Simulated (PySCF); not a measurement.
# ReH₆O₆−: ligand-field states, part 2 of 2

PySCF 2.14.0. Atoms count from 0.

## 5. Ligand-field states: state-averaged CASSCF (bond length × 0.98) in water

Job settings and geometry (Å):

```
{"job": {"kind": "lf", "basis": {"metal": "x2c-TZVPall", "ligand": "x2c-SVPall"}, "nevpt": true, "solvent": "water", "reuse": true}, "charge": -1, "metal": "Re", "open_shell": "d2"}
Re     0.000000     0.000000     0.000000
O      0.000000     0.000000     1.871800
H      0.800000     0.000000     2.411800
O      0.000000     0.000000    -1.871800
H     -0.800000     0.000000    -2.411800
O      1.871800     0.000000     0.000000
H      2.411800     0.800000     0.000000
O     -1.871800     0.000000     0.000000
H     -2.411800    -0.800000     0.000000
O      0.000000     1.871800     0.000000
H      0.000000     2.411800     0.800000
O     -0.000000    -1.871800     0.000000
H     -0.000000    -2.411800    -0.800000
```

Method: state-averaged CASSCF of the metal d shell, SC-NEVPT2 on the averaged canonical orbitals, state-interaction spin-orbit coupling.

Standard output:

```text
basis functions 195, electrons 130, active (2e, 5o)
start from the orbitals of the previous structure
stage 1: DIIS on the effective Fock matrix, level shift 0.30
cycle   1  E = -17140.7660486989  dE = -1.714e+04  max|g| = 2.675e+01
cycle   2  E = -17141.8176562437  dE = -1.052e+00  max|g| = 4.479e-01
cycle   3  E = -17142.8592837287  dE = -1.042e+00  max|g| = 3.753e-01
cycle   4  E = -17142.9727115671  dE = -1.134e-01  max|g| = 1.225e-01
cycle   5  E = -17142.9925783208  dE = -1.987e-02  max|g| = 9.529e-02
cycle   6  E = -17143.0009465261  dE = -8.368e-03  max|g| = 3.433e-02
cycle   7  E = -17143.0033618587  dE = -2.415e-03  max|g| = 1.305e-02
cycle   8  E = -17143.0043032607  dE = -9.414e-04  max|g| = 9.046e-03
cycle   9  E = -17143.0047904369  dE = -4.872e-04  max|g| = 4.668e-03
cycle  10  E = -17143.0049967762  dE = -2.063e-04  max|g| = 2.789e-03
cycle  11  E = -17143.0050698700  dE = -7.309e-05  max|g| = 2.246e-03
cycle  12  E = -17143.0051068531  dE = -3.698e-05  max|g| = 2.018e-03
cycle  13  E = -17143.0051276575  dE = -2.080e-05  max|g| = 1.802e-03
cycle  14  E = -17143.0051425055  dE = -1.485e-05  max|g| = 1.591e-03
cycle  15  E = -17143.0051560814  dE = -1.358e-05  max|g| = 1.352e-03
cycle  16  E = -17143.0051678152  dE = -1.173e-05  max|g| = 1.080e-03
cycle  17  E = -17143.0051744669  dE = -6.652e-06  max|g| = 8.905e-04
cycle  18  E = -17143.0051811274  dE = -6.660e-06  max|g| = 6.480e-04
cycle  19  E = -17143.0051842134  dE = -3.086e-06  max|g| = 4.708e-04
cycle  20  E = -17143.0051862445  dE = -2.031e-06  max|g| = 3.342e-04
cycle  21  E = -17143.0051871716  dE = -9.270e-07  max|g| = 2.054e-04
cycle  22  E = -17143.0051875995  dE = -4.279e-07  max|g| = 1.388e-04
cycle  23  E = -17143.0051877892  dE = -1.897e-07  max|g| = 1.027e-04
cycle  24  E = -17143.0051878874  dE = -9.819e-08  max|g| = 6.457e-05
cycle  25  E = -17143.0051879259  dE = -3.853e-08  max|g| = 4.263e-05
cycle  26  E = -17143.0051879402  dE = -1.427e-08  max|g| = 2.761e-05
cycle  27  E = -17143.0051879459  dE = -5.737e-09  max|g| = 1.478e-05
cycle  28  E = -17143.0051879482  dE = -2.288e-09  max|g| = 1.148e-05
cycle  29  E = -17143.0051879490  dE = -8.295e-10  max|g| = 7.879e-06
converged average energy = -17143.0051879490

 mult deg   label        CASSCF/cm-1   NEVPT2/cm-1
   3   1   3Ag                 0.0           0.0
   3   2   3Eg               208.3         275.5
   1   2   1Eg              8676.6        7338.6
   1   1   1Ag              8752.1        7613.2
   1   2   1Eg              9779.1        8060.1
   1   1   1Ag             21877.9       17724.4
   3   1   3Ag             49183.7       48635.0
   3   2   3Eg             49547.9       49006.7
   3   1   3Ag             56393.3       53063.4
   3   2   3Eg             57430.1       54077.8
   1   2   1Eg             58085.4       55723.1
   1   1   1Ag             58038.9       55758.7
   1   1   1Ag             61013.6       57412.9
   1   2   1Eg             61516.9       57944.9
   3   1   3Ag             99957.9       98472.6
   1   2   1Eg            109682.3      104940.4
   1   1   1Ag            119995.3      111168.4

spin-orbit levels / cm-1
      0.00  x1  3Eg 0.70 3Ag 0.24 1Eg 0.04
      0.02  x1  3Eg 0.70 3Ag 0.24 1Eg 0.04
    126.23  x1  3Ag 0.69 3Eg 0.24 1Ag 0.06
    142.22  x1  3Eg 0.69 3Ag 0.25 1Eg 0.03
    142.23  x1  3Eg 0.69 3Ag 0.25 1Eg 0.03
   4069.18  x1  3Eg 0.51 3Ag 0.48
   4069.19  x1  3Eg 0.51 3Ag 0.48
   4444.94  x1  3Eg 0.99
   4827.30  x1  3Eg 0.69 3Ag 0.23 1Ag 0.07
  10030.76  x2  1Eg 0.94 3Eg 0.05
  10377.35  x1  1Ag 0.93 3Ag 0.05
  10886.77  x1  1Eg 0.93 3Eg 0.04
  10886.81  x1  1Eg 0.93 3Eg 0.04
  21050.40  x1  1Ag 0.91 3Eg 0.05
  49998.47  x1  3Eg 0.62 3Ag 0.38
  50437.14  x1  3Ag 0.69 3Eg 0.23 3Ag 0.05
  50437.15  x1  3Ag 0.69 3Eg 0.23 3Ag 0.05
  50613.95  x1  3Eg 0.96
  51457.88  x1  3Eg 0.68 3Ag 0.19 3Ag 0.07
  51457.93  x1  3Eg 0.68 3Ag 0.19 3Ag 0.07
  51503.40  x1  3Ag 0.56 3Eg 0.36 3Eg 0.05
  52065.30  x1  3Eg 0.89 3Eg 0.08
  52065.32  x1  3Eg 0.89 3Eg 0.08
  54442.13  x1  3Ag 0.58 3Eg 0.37
  55314.93  x1  3Ag 0.50 3Eg 0.37 1Eg 0.06
  55314.96  x1  3Ag 0.50 3Eg 0.37 1Eg 0.06
  55691.98  x1  3Eg 0.81 1Ag 0.08 1Ag 0.05
  55752.29  x1  3Eg 0.54 1Ag 0.27 3Ag 0.15
  55932.80  x1  3Eg 0.44 1Eg 0.41 3Ag 0.12
  55932.87  x1  3Eg 0.44 1Eg 0.41 3Ag 0.12
```

Run time: 30 s. Hardware: 1 thread of Arm Neoverse V1, shared host; peak memory 0.59 GiB.

Warnings kept with the result: strongly covalent, metal-shell active space is small for this complex; spin Hamiltonian not valid, low-lying orbital states.

Key values:

| quantity | value |
| --- | --- |
| spin-orbit constant ζ | 3117 cm⁻¹ |

Powder susceptibility:

| T (K) | χT (cm³ K/mol) | μ(eff) |
| --- | --- | --- |
| 2 | 0.006 | 0.22 |
| 20 | 0.029 | 0.48 |
| 100 | 0.112 | 0.95 |
| 300 | 0.179 | 1.20 |

## 6. Ligand-field states: state-averaged CASSCF (bond length × 1.02) in water

Job settings and geometry (Å):

```
{"job": {"kind": "lf", "basis": {"metal": "x2c-TZVPall", "ligand": "x2c-SVPall"}, "nevpt": true, "solvent": "water", "reuse": true}, "charge": -1, "metal": "Re", "open_shell": "d2"}
Re     0.000000     0.000000     0.000000
O      0.000000     0.000000     1.948200
H      0.800000     0.000000     2.488200
O      0.000000     0.000000    -1.948200
H     -0.800000     0.000000    -2.488200
O      1.948200     0.000000     0.000000
H      2.488200     0.800000     0.000000
O     -1.948200     0.000000     0.000000
H     -2.488200    -0.800000     0.000000
O      0.000000     1.948200     0.000000
H      0.000000     2.488200     0.800000
O     -0.000000    -1.948200     0.000000
H     -0.000000    -2.488200    -0.800000
```

With the program's defaults for keys left out, this is: state-averaged CASSCF of the metal d shell, SC-NEVPT2 on the averaged canonical orbitals, state-interaction spin-orbit coupling.

Standard output:

```text
basis functions 195, electrons 130, active (2e, 5o)
start from the orbitals of the previous structure
stage 1: DIIS on the effective Fock matrix, level shift 0.30
cycle   1  E = -17140.3327628548  dE = -1.714e+04  max|g| = 3.961e+01
cycle   2  E = -17142.9671485077  dE = -2.634e+00  max|g| = 3.672e-01
cycle   3  E = -17143.0440659733  dE = -7.692e-02  max|g| = 5.136e-02
cycle   4  E = -17143.0502718822  dE = -6.206e-03  max|g| = 1.640e-02
cycle   5  E = -17143.0510142783  dE = -7.424e-04  max|g| = 1.298e-02
cycle   6  E = -17143.0513247992  dE = -3.105e-04  max|g| = 5.604e-03
cycle   7  E = -17143.0514126021  dE = -8.780e-05  max|g| = 2.292e-03
cycle   8  E = -17143.0514338151  dE = -2.121e-05  max|g| = 1.361e-03
cycle   9  E = -17143.0514408031  dE = -6.988e-06  max|g| = 7.769e-04
cycle  10  E = -17143.0514428176  dE = -2.014e-06  max|g| = 4.377e-04
cycle  11  E = -17143.0514433578  dE = -5.402e-07  max|g| = 2.502e-04
cycle  12  E = -17143.0514434931  dE = -1.353e-07  max|g| = 1.450e-04
cycle  13  E = -17143.0514435244  dE = -3.139e-08  max|g| = 8.267e-05
cycle  14  E = -17143.0514435317  dE = -7.269e-09  max|g| = 4.688e-05
cycle  15  E = -17143.0514435335  dE = -1.786e-09  max|g| = 2.643e-05
cycle  16  E = -17143.0514435340  dE = -4.948e-10  max|g| = 1.489e-05
cycle  17  E = -17143.0514435342  dE = -1.710e-10  max|g| = 8.161e-06
converged average energy = -17143.0514435342

 mult deg   label        CASSCF/cm-1   NEVPT2/cm-1
   3   1   3Ag                 0.0           0.0
   3   2   3Eg               196.0         270.8
   1   2   1Eg              8953.1        7605.0
   1   1   1Ag              9053.0        7869.7
   1   2   1Eg             10060.4        8405.2
   1   1   1Ag             22378.2       18399.9
   3   1   3Ag             41991.0       42856.7
   3   2   3Eg             42366.9       43245.0
   3   1   3Ag             49590.2       47678.9
   3   2   3Eg             50644.4       48676.7
   1   1   1Ag             51363.0       50374.8
   1   2   1Eg             51431.3       50374.9
   1   1   1Ag             54412.1       52236.3
   1   2   1Eg             54935.2       52786.5
   3   1   3Ag             85490.0       86987.3
   1   2   1Eg             95924.2       94050.0
   1   1   1Ag            107123.1      101117.8

spin-orbit levels / cm-1
      0.00  x2  3Eg 0.70 3Ag 0.23 1Eg 0.04
    172.95  x1  3Ag 0.68 3Eg 0.24 1Ag 0.06
    180.94  x2  3Eg 0.68 3Ag 0.25 1Eg 0.03
   4246.39  x2  3Eg 0.51 3Ag 0.48
   4636.50  x1  3Eg 0.99
   5106.95  x1  3Eg 0.69 3Ag 0.23 1Ag 0.07
  10394.42  x2  1Eg 0.93 3Eg 0.05
  10729.49  x1  1Ag 0.92 3Ag 0.05
  11352.40  x2  1Eg 0.93 3Eg 0.04
  21784.36  x1  1Ag 0.91 3Eg 0.05
  44378.29  x1  3Eg 0.62 3Ag 0.38
  44877.59  x2  3Ag 0.68 3Eg 0.24 3Ag 0.04
  45047.56  x1  3Eg 0.95
  45943.11  x1  3Ag 0.56 3Eg 0.36 3Eg 0.04
  45957.88  x2  3Eg 0.68 3Ag 0.20 3Ag 0.06
  46557.98  x2  3Eg 0.90 3Eg 0.07
  49159.01  x1  3Ag 0.57 3Eg 0.37
  50051.69  x2  3Ag 0.50 3Eg 0.38 1Eg 0.05
  50428.18  x1  3Eg 0.82 1Ag 0.08 1Ag 0.05
  50496.14  x1  3Eg 0.53 1Ag 0.27 3Ag 0.15
  50718.54  x2  3Eg 0.43 1Eg 0.42 3Ag 0.13
  53070.86  x1  3Eg 0.69 3Ag 0.20 3Eg 0.06
  53070.87  x1  3Eg 0.69 3Ag 0.20 3Eg 0.06
  54975.68  x1  1Ag 0.60 3Ag 0.22 3Eg 0.15
  55268.58  x2  1Eg 0.54 3Eg 0.37 3Ag 0.04
  55834.69  x1  1Ag 0.89 3Eg 0.05 3Ag 0.03
  56348.97  x2  1Eg 0.90 3Eg 0.04
  90471.02  x1  3Ag 0.98
  90489.32  x2  3Ag 0.98
  97435.63  x2  1Eg 0.99
```

It took 22 s on 1 thread of Arm Neoverse V1, shared host; peak memory 0.59 GiB.

Warnings kept with the result: strongly covalent, metal-shell active space is small for this complex; spin Hamiltonian not valid, low-lying orbital states.

Key values:

| quantity | value |
| --- | --- |
| spin-orbit constant ζ | 3167 cm⁻¹ |

Powder susceptibility:

| T (K) | χT (cm³ K/mol) | μ(eff) |
| --- | --- | --- |
| 2 | 0.005 | 0.20 |
| 20 | 0.021 | 0.41 |
| 100 | 0.086 | 0.83 |
| 300 | 0.160 | 1.13 |

## 7. Ligand-field states: state-averaged CASSCF (bond length × 1.05) in water

Job settings and geometry (Å):

```
{"job": {"kind": "lf", "basis": {"metal": "x2c-TZVPall", "ligand": "x2c-SVPall"}, "nevpt": true, "solvent": "water", "reuse": true}, "charge": -1, "metal": "Re", "open_shell": "d2"}
Re     0.000000     0.000000     0.000000
O      0.000000     0.000000     2.005500
H      0.800000     0.000000     2.545500
O      0.000000     0.000000    -2.005500
H     -0.800000     0.000000    -2.545500
O      2.005500     0.000000     0.000000
H      2.545500     0.800000     0.000000
O     -2.005500     0.000000     0.000000
H     -2.545500    -0.800000     0.000000
O      0.000000     2.005500     0.000000
H      0.000000     2.545500     0.800000
O     -0.000000    -2.005500     0.000000
H     -0.000000    -2.545500    -0.800000
```

With the program's defaults for keys left out, this is: state-averaged CASSCF of the metal d shell, SC-NEVPT2 on the averaged canonical orbitals, state-interaction spin-orbit coupling.

Standard output:

```text
basis functions 195, electrons 130, active (2e, 5o)
start from the orbitals of the previous structure
stage 1: DIIS on the effective Fock matrix, level shift 0.30
cycle   1  E = -17141.9423279040  dE = -1.714e+04  max|g| = 2.920e+01
cycle   2  E = -17143.0198692789  dE = -1.078e+00  max|g| = 2.346e-01
cycle   3  E = -17143.0520136979  dE = -3.214e-02  max|g| = 4.492e-02
cycle   4  E = -17143.0544150004  dE = -2.401e-03  max|g| = 2.073e-02
cycle   5  E = -17143.0551410728  dE = -7.261e-04  max|g| = 6.968e-03
cycle   6  E = -17143.0552479940  dE = -1.069e-04  max|g| = 3.222e-03
cycle   7  E = -17143.0552816931  dE = -3.370e-05  max|g| = 2.020e-03
cycle   8  E = -17143.0552908367  dE = -9.144e-06  max|g| = 1.152e-03
cycle   9  E = -17143.0552942866  dE = -3.450e-06  max|g| = 6.434e-04
cycle  10  E = -17143.0552950102  dE = -7.237e-07  max|g| = 3.474e-04
cycle  11  E = -17143.0552951935  dE = -1.833e-07  max|g| = 2.012e-04
cycle  12  E = -17143.0552952476  dE = -5.404e-08  max|g| = 1.142e-04
cycle  13  E = -17143.0552952618  dE = -1.420e-08  max|g| = 6.354e-05
cycle  14  E = -17143.0552952655  dE = -3.714e-09  max|g| = 3.547e-05
cycle  15  E = -17143.0552952665  dE = -9.713e-10  max|g| = 1.949e-05
cycle  16  E = -17143.0552952667  dE = -2.728e-10  max|g| = 1.059e-05
cycle  17  E = -17143.0552952668  dE = -6.548e-11  max|g| = 5.767e-06
converged average energy = -17143.0552952668

 mult deg   label        CASSCF/cm-1   NEVPT2/cm-1
   3   1   3Ag                 0.0           0.0
   3   2   3Eg               188.2         258.6
   1   2   1Eg              9103.6        7757.3
   1   1   1Ag              9216.5        8009.8
   1   2   1Eg             10228.2        8605.1
   1   1   1Ag             22633.2       18771.8
   3   1   3Ag             37318.3       38631.5
   3   2   3Eg             37703.9       39031.4
   3   1   3Ag             45020.3       43587.1
   3   2   3Eg             46116.6       44610.9
   1   1   1Ag             46855.7       46265.1
   1   2   1Eg             46929.9       46268.4
   1   1   1Ag             49910.1       48212.0
   1   2   1Eg             50456.0       48783.5
   3   1   3Ag             76175.8       78539.4
   1   2   1Eg             86777.1       85747.2
   1   1   1Ag             98269.1       93096.2

spin-orbit levels / cm-1
      0.00  x2  3Eg 0.71 3Ag 0.22 1Eg 0.03
    209.10  x2  3Eg 0.68 3Ag 0.26
    210.81  x1  3Ag 0.68 3Eg 0.24 1Ag 0.06
   4360.13  x2  3Eg 0.50 3Ag 0.49
   4758.06  x1  3Eg 0.99
   5287.10  x1  3Eg 0.69 3Ag 0.23 1Ag 0.07
  10608.76  x2  1Eg 0.93 3Eg 0.05
  10930.93  x1  1Ag 0.92 3Ag 0.05
  11633.16  x2  1Eg 0.92 3Eg 0.04
  22182.40  x1  1Ag 0.91 3Eg 0.05
  40269.85  x1  3Eg 0.62 3Ag 0.38
  40803.25  x2  3Ag 0.68 3Eg 0.24 3Ag 0.04
  40974.93  x1  3Eg 0.95
  41861.26  x1  3Ag 0.57 3Eg 0.36 3Eg 0.04
  41908.08  x2  3Eg 0.68 3Ag 0.20 3Ag 0.06
  42517.93  x2  3Eg 0.90 3Eg 0.07
  45172.10  x1  3Ag 0.58 3Eg 0.36
  46067.98  x2  3Ag 0.50 3Eg 0.39 1Eg 0.05
  46454.75  x1  3Eg 0.80 1Ag 0.11 1Ag 0.04
  46517.68  x1  3Eg 0.57 1Ag 0.26 3Ag 0.13
  46753.95  x2  1Eg 0.42 3Eg 0.42 3Ag 0.13
  49147.68  x2  3Eg 0.69 3Ag 0.20 3Eg 0.06
  51048.89  x1  1Ag 0.59 3Ag 0.22 3Eg 0.15
  51337.16  x2  1Eg 0.53 3Eg 0.38 3Ag 0.04
  51938.24  x1  1Ag 0.89 3Eg 0.05 3Ag 0.03
  52465.77  x2  1Eg 0.90 3Eg 0.04
  82219.98  x1  3Ag 0.98
  82240.42  x2  3Ag 0.98
  89304.85  x2  1Eg 0.99
  96724.51  x1  1Ag 0.99
```

Run time: 22 s. Hardware: 1 thread of Arm Neoverse V1, shared host; peak memory 0.58 GiB.

Warnings kept with the result: strongly covalent, metal-shell active space is small for this complex; spin Hamiltonian not valid, low-lying orbital states.

In short:

| quantity | value |
| --- | --- |
| spin-orbit constant ζ | 3170 cm⁻¹ |

Powder susceptibility:

| T (K) | χT (cm³ K/mol) | μ(eff) |
| --- | --- | --- |
| 2 | 0.005 | 0.20 |
| 20 | 0.017 | 0.37 |
| 100 | 0.071 | 0.76 |
| 300 | 0.146 | 1.08 |

## 8. Ligand-field states: state-averaged CASSCF (bond length × 1.09) in water

Job settings and geometry (Å):

```
{"job": {"kind": "lf", "basis": {"metal": "x2c-TZVPall", "ligand": "x2c-SVPall"}, "nevpt": true, "solvent": "water", "reuse": true}, "charge": -1, "metal": "Re", "open_shell": "d2"}
Re     0.000000     0.000000     0.000000
O      0.000000     0.000000     2.081900
H      0.800000     0.000000     2.621900
O      0.000000     0.000000    -2.081900
H     -0.800000     0.000000    -2.621900
O      2.081900     0.000000     0.000000
H      2.621900     0.800000     0.000000
O     -2.081900     0.000000     0.000000
H     -2.621900    -0.800000     0.000000
O      0.000000     2.081900     0.000000
H      0.000000     2.621900     0.800000
O     -0.000000    -2.081900     0.000000
H     -0.000000    -2.621900    -0.800000
```

Level: state-averaged CASSCF of the metal d shell, SC-NEVPT2 on the averaged canonical orbitals, state-interaction spin-orbit coupling.

Standard output:

```text
basis functions 195, electrons 130, active (2e, 5o)
start from the orbitals of the previous structure
stage 1: DIIS on the effective Fock matrix, level shift 0.30
cycle   1  E = -17141.6770941562  dE = -1.714e+04  max|g| = 3.355e+01
cycle   2  E = -17142.9840879533  dE = -1.307e+00  max|g| = 2.093e-01
cycle   3  E = -17143.0255431789  dE = -4.146e-02  max|g| = 5.577e-02
cycle   4  E = -17143.0287277935  dE = -3.185e-03  max|g| = 2.658e-02
cycle   5  E = -17143.0300179975  dE = -1.290e-03  max|g| = 9.700e-03
cycle   6  E = -17143.0301944821  dE = -1.765e-04  max|g| = 4.267e-03
cycle   7  E = -17143.0302589632  dE = -6.448e-05  max|g| = 2.814e-03
cycle   8  E = -17143.0302751526  dE = -1.619e-05  max|g| = 1.684e-03
cycle   9  E = -17143.0302810048  dE = -5.852e-06  max|g| = 9.500e-04
cycle  10  E = -17143.0302825068  dE = -1.502e-06  max|g| = 5.197e-04
cycle  11  E = -17143.0302828573  dE = -3.505e-07  max|g| = 2.810e-04
cycle  12  E = -17143.0302829632  dE = -1.059e-07  max|g| = 1.588e-04
cycle  13  E = -17143.0302829940  dE = -3.081e-08  max|g| = 8.699e-05
cycle  14  E = -17143.0302830020  dE = -8.051e-09  max|g| = 4.782e-05
cycle  15  E = -17143.0302830042  dE = -2.205e-09  max|g| = 2.591e-05
cycle  16  E = -17143.0302830050  dE = -7.349e-10  max|g| = 1.381e-05
cycle  17  E = -17143.0302830052  dE = -2.074e-10  max|g| = 7.342e-06
converged average energy = -17143.0302830052

 mult deg   label        CASSCF/cm-1   NEVPT2/cm-1
   3   1   3Ag                 0.0           0.0
   3   2   3Eg               179.8         235.6
   1   2   1Eg              9264.9        7924.3
   1   1   1Ag              9391.4        8155.5
   1   2   1Eg             10421.4        8825.8
   1   1   1Ag             22885.0       19170.6
   3   1   3Ag             32103.5       33805.2
   3   2   3Eg             32504.2       34221.2
   3   1   3Ag             39837.2       38830.0
   3   2   3Eg             41010.1       39913.8
   1   2   1Eg             41813.2       41478.5
   1   1   1Ag             41740.0       41488.8
   1   1   1Ag             44769.4       43488.3
   1   2   1Eg             45351.0       44095.6
   3   1   3Ag             65842.1       68870.1
   1   2   1Eg             76478.6       76078.7
   1   1   1Ag             88174.1       83558.4

spin-orbit levels / cm-1
      0.00  x2  3Eg 0.72 3Ag 0.21 1Eg 0.03
    246.64  x2  3Eg 0.67 3Ag 0.27
    263.97  x1  3Ag 0.68 3Eg 0.24 1Ag 0.06
   4497.66  x2  3Eg 0.50 3Ag 0.49
   4903.39  x1  3Eg 0.99
   5506.67  x1  3Eg 0.69 3Ag 0.23 1Ag 0.06
  10848.69  x2  1Eg 0.92 3Eg 0.05
  11147.95  x1  1Ag 0.91 3Ag 0.06
  11953.45  x2  1Eg 0.91 3Eg 0.04
  22590.52  x1  1Ag 0.89 3Eg 0.05
  35597.95  x1  3Eg 0.62 3Ag 0.38
  36170.82  x2  3Ag 0.67 3Eg 0.23 3Ag 0.04
  36351.09  x1  3Eg 0.94
  37212.68  x1  3Ag 0.57 3Eg 0.36 3Eg 0.04
  37294.68  x2  3Eg 0.69 3Ag 0.19 3Ag 0.06
  37927.44  x2  3Eg 0.90 3Eg 0.07
  40580.99  x1  3Ag 0.59 3Eg 0.33 1Ag 0.04
  41465.98  x2  3Ag 0.49 3Eg 0.39 1Eg 0.05
  41873.95  x1  3Eg 0.75 1Ag 0.15 3Ag 0.05
  41930.62  x1  3Eg 0.63 1Ag 0.21 3Ag 0.10
  42172.35  x2  1Eg 0.44 3Eg 0.39 3Ag 0.14
  44631.30  x1  3Eg 0.69 3Ag 0.20 3Eg 0.06
  44631.32  x1  3Eg 0.69 3Ag 0.20 3Eg 0.06
  46500.34  x1  1Ag 0.57 3Ag 0.23 3Eg 0.16
  46783.72  x2  1Eg 0.51 3Eg 0.40 3Ag 0.04
  47386.15  x1  1Ag 0.89 3Eg 0.05 3Ag 0.03
  47937.47  x1  1Eg 0.91 3Eg 0.04
  47937.49  x1  1Eg 0.91 3Eg 0.04
  72803.32  x1  3Ag 0.97
  72828.84  x2  3Ag 0.97
```

It took 22 s on 1 thread of Arm Neoverse V1, shared host; peak memory 0.58 GiB.

Warnings kept with the result: strongly covalent, metal-shell active space is small for this complex; spin Hamiltonian not valid, low-lying orbital states.

Key values:

| quantity | value |
| --- | --- |
| spin-orbit constant ζ | 3157 cm⁻¹ |

Powder susceptibility:

| T (K) | χT (cm³ K/mol) | μ(eff) |
| --- | --- | --- |
| 2 | 0.005 | 0.20 |
| 20 | 0.014 | 0.34 |
| 100 | 0.056 | 0.67 |
| 300 | 0.129 | 1.02 |

## 9. Ligand field across the series

From the NEVPT2 states (cm⁻¹; the spread is that of the fitted one-electron ligand-field levels):

| step | setting | ground state | next state | orbital spread | Racah B | ζ | μ(eff), 300 K |
| --- | --- | --- | --- | --- | --- | --- | --- |
| 2 | as given | 3Ag | 3Eg at 276 | 47043 | 470 | 3153 | 1.16 |
| 5 | bond length × 0.98 | 3Ag | 3Eg at 276 | 49811 | 451 | 3117 | 1.20 |
| 6 | bond length × 1.02 | 3Ag | 3Eg at 271 | 44093 | 483 | 3167 | 1.13 |
| 7 | bond length × 1.05 | 3Ag | 3Eg at 259 | 39876 | 494 | 3170 | 1.08 |
| 8 | bond length × 1.09 | 3Ag | 3Eg at 236 | 35038 | 503 | 3157 | 1.02 |

## 10. What came out

This closing draws on all 2 parts.

```
                                                         quantity       value
   spin-orbit constant ζ (step 2, state-averaged CASSCF in water)   3153 cm⁻¹
ground multiplicity, μ(eff) at 300 K (step 2, 6 donors at 1.91 Å)  3, 1.16 μB
ground multiplicity, μ(eff) at 300 K (step 5, 6 donors at 1.87 Å)  3, 1.20 μB
ground multiplicity, μ(eff) at 300 K (step 6, 6 donors at 1.95 Å)  3, 1.13 μB
ground multiplicity, μ(eff) at 300 K (step 7, 6 donors at 2.01 Å)  3, 1.08 μB
ground multiplicity, μ(eff) at 300 K (step 8, 6 donors at 2.08 Å)  3, 1.02 μB
```

In step 2, χT goes from 0.01 at 2 K to 0.17 cm³ K/mol at 300 K, as higher levels fill or mix in. Steps 3, 4 are set aside: its active space failed the test for the metal's shell. The spread of the ligand-field levels runs from 35038 cm⁻¹ (bond length × 1.09) to 49811 cm⁻¹ (bond length × 0.98); μ(eff) at 300 K: 1.02 to 1.20 μB. The bonding is strongly covalent, and an active space of the metal's shell alone is small for it, so these values are rough.
